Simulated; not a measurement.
Run this with the program's Python interface and show what comes out.

Script `ch3alclsb_scan.py`:
```python
# -*- coding: utf-8 -*-
"""Stretching a bond of CH3AlClSb, the rest held rigid."""

import warnings

import dft as az
import numpy as np

GEOMETRY = """
Cl   -1.66210   -2.09260    0.73190
Sb   -1.47370   -0.37050   -0.98390
C    -0.24970    0.85100    0.24640
Al    1.25560   -0.28280   -0.56380
H    -0.36110    0.68610    1.33120
H    -0.16130    1.92770   -0.05510
H     2.71360   -0.78700   -0.75240
"""

warnings.simplefilter("ignore", az.DeckWarning)

system = az.Crystal.molecule()
for line in GEOMETRY.strip().splitlines():
    symbol, *xyz = line.split()
    system = system.atom(symbol, [float(v) for v in xyz])

symbols = [site.symbol for site in system.cartesian_sites]
start = np.array([site.position_ang for site in system.cartesian_sites])
axis = (start[5] - start[2]) / np.linalg.norm(start[5] - start[2])
moving = [5]
lengths, energies = [0.987, 1.032, 1.077, 1.122, 1.166, 1.211, 1.256, 1.323], []
for length in lengths:
    xyz = start.copy()
    xyz[moving] += (length - np.linalg.norm(start[5] - start[2])) * axis
    point = az.Crystal.molecule()
    for symbol, place in zip(symbols, xyz):
        point = point.atom(symbol, place.tolist())
    job = (
        point.calculation()
        .basis(gaussian="def2-SVP")
        .functional("PBE")
    )
    report = job.run(threads=1, pin="off").report
    energies.append(report["free_energy_ev"])
    print(f"r = {length:6.3f} A  E = {energies[-1]:.5f} eV  <S^2> = {abs(report['mean_field']['state']['spin_squared']):.3f}")

# quartic fit about the minimum
fit = np.polynomial.Polynomial.fit(lengths, np.array(energies) - min(energies), 4).convert()
roots = [r.real for r in fit.deriv().roots() if abs(r.imag) < 1e-9 and fit.deriv(2)(r.real) > 0]
r_e = min(roots, key=lambda r: abs(r - lengths[int(np.argmin(energies))]))
print(f"minimum of the fit at {r_e:.4f} A, force constant {fit.deriv(2)(r_e):.2f} eV/A^2")
```

```console
$ python ch3alclsb_scan.py
r =  0.987 A  E = -26725.08512 eV  <S^2> = 0.000
r =  1.032 A  E = -26725.27971 eV  <S^2> = 0.000
r =  1.077 A  E = -26725.37362 eV  <S^2> = 0.000
r =  1.122 A  E = -26725.38944 eV  <S^2> = 0.000
r =  1.166 A  E = -26725.34671 eV  <S^2> = 0.000
r =  1.211 A  E = -26725.25755 eV  <S^2> = 0.000
r =  1.256 A  E = -26725.13378 eV  <S^2> = 0.000
r =  1.323 A  E = -26724.90443 eV  <S^2> = 0.000
minimum of the fit at 1.1097 A, force constant 31.99 eV/A^2
```

Total energies depend on the basis set; only differences at equal settings carry meaning. The rest of the molecule is held rigid at a force-field or estimated start geometry, and the basis set is modest; single-reference methods fail as a bond breaks. def2 sets replace the cores of elements past krypton by effective core potentials. The orbitals are restricted, so S² is zero by construction. Wall time of the script: 18 s on 1 thread of Arm Neoverse V2, on a shared host, peak memory 0.2 GiB.
